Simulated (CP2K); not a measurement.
# InNH2F (SMILES [NH2][In][F]): PM3

Aim: the vertical electron affinity of InNH2F at PM3, from 2 runs. 

Program for the calculation: CP2K 2026.2.

1 further run of the same task is left out (it didn't finish).

### Step 1. Starting point

InNH2F: 5 atoms, total charge 0, spin state doublet. SMILES: `[NH2][In][F]`. The shape comes from GFN2-xTB, which is rough for such elements, and wasn't checked as a minimum. This is one conformer, not always the lowest.

Bond lengths: N1–In2 2.237 Å, In2–F3 2.070 Å, N1–H4 1.018 Å, N1–H5 1.018 Å. Angles: N1–In2–F3 106.0°, In2–N1–H4 101.8°, In2–N1–H5 110.1°, H4–N1–H5 105.8°.

### Step 2. Energy and gradient at PM3

Input file molecule.xyz:

```xyz
5

N      0.105690     1.031680     0.009810
In     0.157580    -0.929530     1.084950
F      0.478830    -2.368780    -0.368100
H      0.010480     0.735400    -0.959980
H     -0.752570     1.531230     0.233320
```

Input file calc.inp:

```
&GLOBAL
   PROJECT calc
   RUN_TYPE ENERGY_FORCE
   PRINT_LEVEL MEDIUM
&END GLOBAL

&FORCE_EVAL
   METHOD QUICKSTEP
   &DFT
      CHARGE 0
      MULTIPLICITY 2
      UKS T
      &QS
         METHOD PM3
         EPS_DEFAULT 1.0E-10
         &SE
            &COULOMB
               CUTOFF [angstrom] 50
               RC_RANGE [angstrom] 0
            &END COULOMB
            &EXCHANGE
               CUTOFF [angstrom] 50
               RC_RANGE [angstrom] 0
            &END EXCHANGE
         &END SE
      &END QS
      # isolated system
      &POISSON
         PERIODIC NONE
         POISSON_SOLVER ANALYTIC
      &END POISSON
      &SCF
         SCF_GUESS ATOMIC
         EPS_SCF 1.0E-06
         MAX_SCF 80
         ADDED_MOS 8
         &DIAGONALIZATION
            ALGORITHM STANDARD
         &END DIAGONALIZATION
         &MIXING
            METHOD DIRECT_P_MIXING
            ALPHA 0.4
         &END MIXING
      &END SCF
      # extra output
      &PRINT
         &MOMENTS
            PERIODIC F
            REFERENCE COM
            MAX_MOMENT 1
         &END MOMENTS
         &MO ON
            ENERGIES T
            OCCUPATION_NUMBERS T
            NDIGITS 6
            &EACH
               QS_SCF 0
            &END EACH
            ADD_LAST NUMERIC
         &END MO
         &HIRSHFELD OFF
         &END HIRSHFELD
      &END PRINT
   &END DFT
   # atoms, cell and kinds
   &SUBSYS
      # vacuum box
      &CELL
         ABC [angstrom] 13.2 15.9 14
         PERIODIC NONE
      &END CELL
      &TOPOLOGY
         COORD_FILE_NAME molecule.xyz
         COORD_FILE_FORMAT XYZ
         &CENTER_COORDINATES
         &END CENTER_COORDINATES
      &END TOPOLOGY
   &END SUBSYS
   # extra output
   &PRINT
      &FORCES ON
      &END FORCES
   &END PRINT
&END FORCE_EVAL
```

The run is started by

```bash
$ OMP_NUM_THREADS=1 cp2k.psmp -i calc.inp > calc.out 2>&1
```

Log:

```text
CP2K| version string:                                       CP2K version 2026.2
[...]
 GLOBAL| Method name                                                        CP2K
[...]
 GLOBAL| Run type                                                   ENERGY_FORCE
[...]
 *** WARNING in qs_environment.F:2191 :: More ADDED_MOs requested for beta ***
 *** spin than available.                                                  ***
 *** WARNING in qs_environment.F:2210 :: More added MOs requested than     ***
 *** available. The full set of unoccupied MOs will be used. Use           ***
 *** 'ADDED_MOS -1' to always use all available MOs and to get rid of this ***
[...]
                             - Atoms:                                          5
[...]
                             - Spherical basis functions:                     14
[...]
 Number of electrons:                                                          9
[...]
     1 P_Mix/Diag. 0.40E+00    0.0     0.53757254       -22.6141921639 -2.26E+01
[...]
    27 DIIS/Diag.  0.14E-06    0.0     0.00000057       -25.2370527554 -5.63E-12
  *** SCF run converged in    27 steps ***
  Core-core repulsion energy [eV]:                            525.32816631425999
  Core Hamiltonian energy [eV]:                             -1153.54291307619724
  Two-electron integral energy [eV]:                         -117.04076634872251
  Electronic energy [eV]:                                   -1212.06329625055855
  Total energy [eV]:                                         -686.73512993629856
  Atomic reference energy [eV]:                               686.00575536175268
  Heat of formation [kcal/mol]:                               -16.81977859631404
[...]
 SE_DIPOLE| Moment [Debye]          1.40494793      -3.79698972      -0.00401255
 SE_DIPOLE| Derivative [a.u.]       0.00000000       0.00000000       0.00000000
 ENERGY| Total FORCE_EVAL ( QS ) energy [hartree]            -25.237052755435545
 FORCES| Atomic forces [hartree/bohr]
 FORCES|   Atom     x               y               z               |f|
 FORCES|      1 -2.70271034E-02 -1.54922119E-02 -1.31670541E-02   3.38207667E-02
 FORCES|      2  5.83295125E-03 -2.04782569E-02 -2.68876680E-02   3.42976532E-02
 FORCES|      3 -4.04704809E-03  2.85308709E-02  2.71046120E-02   3.95607025E-02
 FORCES|      4  5.38928760E-03  9.75579521E-03  1.23284033E-02   1.66195514E-02
 FORCES|      5  1.98519127E-02 -2.31619734E-03  6.21706792E-04   1.99962428E-02
 FORCES| Sum    -7.63278329E-17  1.52655666E-16  9.71445147E-17
 FORCES| Total atomic force                                       1.96384183E-16
[...]
```

It took 0.46 s on 1 thread of Arm Neoverse N1, shared host; peak memory 0.14 GiB.

### Step 3. The singlet anion

molecule.xyz is that of step 2.

Edit calc.inp of step 2 so:

```diff
@@ -9,5 +9,4 @@
    &DFT
-      CHARGE 0
-      MULTIPLICITY 2
-      UKS T
+      CHARGE -1
+      MULTIPLICITY 1
       &QS
@@ -26,3 +25,3 @@
       &END QS
-      # isolated system
+      ! isolated system
       &POISSON
@@ -34,4 +33,4 @@
          EPS_SCF 1.0E-06
-         MAX_SCF 80
-         ADDED_MOS 8
+         MAX_SCF 100
+         ADDED_MOS 4
          &DIAGONALIZATION
@@ -44,3 +43,3 @@
       &END SCF
-      # extra output
+      ! extra output
       &PRINT
@@ -64,5 +63,5 @@
    &END DFT
-   # atoms, cell and kinds
+   ! atoms, cell and kinds
    &SUBSYS
-      # vacuum box
+      ! vacuum box
       &CELL
@@ -78,3 +77,2 @@
    &END SUBSYS
-   # extra output
    &PRINT
```

The run is started by

```bash
$ OMP_NUM_THREADS=1 cp2k.psmp calc.inp > calc.out
```

Log:

```text
CP2K| version string:                                       CP2K version 2026.2
[...]
 GLOBAL| Method name                                                        CP2K
[...]
 GLOBAL| Run type                                                   ENERGY_FORCE
[...]
                             - Atoms:                                          5
[...]
                             - Spherical basis functions:                     14
[...]
 Number of electrons:                                                         18
[...]
     1 P_Mix/Diag. 0.40E+00    0.0     0.85772898       -22.8683656961 -2.29E+01
[...]
    18 DIIS/Diag.  0.18E-06    0.0     0.00000060       -25.3363753655 -3.55E-12
  *** SCF run converged in    18 steps ***
  Core-core repulsion energy [eV]:                            525.32816631425999
  Core Hamiltonian energy [eV]:                             -1191.97997332798809
  Two-electron integral energy [eV]:                          -45.57205717945465
  Electronic energy [eV]:                                   -1214.76600191771558
  Total energy [eV]:                                         -689.43783560345548
  Atomic reference energy [eV]:                               686.00575536175268
  Heat of formation [kcal/mol]:                               -79.14565684739908
[...]
 SE_DIPOLE| Moment [Debye]          1.27927176      -0.86652447       0.32218169
 SE_DIPOLE| Derivative [a.u.]       0.00000000       0.00000000       0.00000000
 ENERGY| Total FORCE_EVAL ( QS ) energy [hartree]            -25.336375365465042
 FORCES| Atomic forces [hartree/bohr]
 FORCES|   Atom     x               y               z               |f|
 FORCES|      1 -1.90807824E-02 -2.08426229E-02 -1.69702913E-02   3.29618259E-02
 FORCES|      2  2.85059495E-03 -1.13831888E-02  5.93055509E-03   1.31481695E-02
 FORCES|      3 -1.89031214E-03  1.89545953E-02  6.01507687E-03   1.99757631E-02
 FORCES|      4  3.80447974E-03  1.54246664E-02  6.61771499E-03   1.72101293E-02
 FORCES|      5  1.43160198E-02 -2.15344998E-03 -1.59305568E-03   1.45644635E-02
 FORCES| Sum     3.46944695E-17  1.38777878E-17 -2.08166817E-16
 FORCES| Total atomic force                                       2.11494026E-16
[...]
```

Wall time 0.4 s (1 thread of Arm Neoverse N1, shared host); peak memory 0.14 GiB.

### Step 4. Summary of results

Level: PM3.

| quantity | value |
| --- | --- |
| doublet InNH2F: total energy | -25.23705 Eh |
| doublet InNH2F: dipole moment | 4.05 D |
| doublet InNH2F: HOMO energy (highest over α and β) | -10.25 eV |
| doublet InNH2F: LUMO energy (lowest over α and β) | -2.30 eV |
| doublet InNH2F: heat of formation at this unrelaxed shape | -16.8 kcal/mol |
| doublet InNH2F: largest force on an atom | 2.034 eV/Å |
| singlet anion: total energy | -25.33638 Eh |
| singlet anion: HOMO energy | -3.26 eV |
| singlet anion: LUMO energy | 3.24 eV |
| singlet anion: HOMO–LUMO gap | 6.50 eV |
| singlet anion: heat of formation at this unrelaxed shape | -79.1 kcal/mol |
| singlet anion: largest force on an atom | 1.695 eV/Å |
| vertical electron affinity (to the singlet anion) | 2.703 eV |

At fixed nuclei the extra electron is bound by 2.70 eV (62 kcal/mol). The largest force (doublet InNH2F) is 2.03 eV/Å: the shape isn't a stationary point for this species at this level. A minimal valence basis can't be trusted even for the sign of an electron affinity.
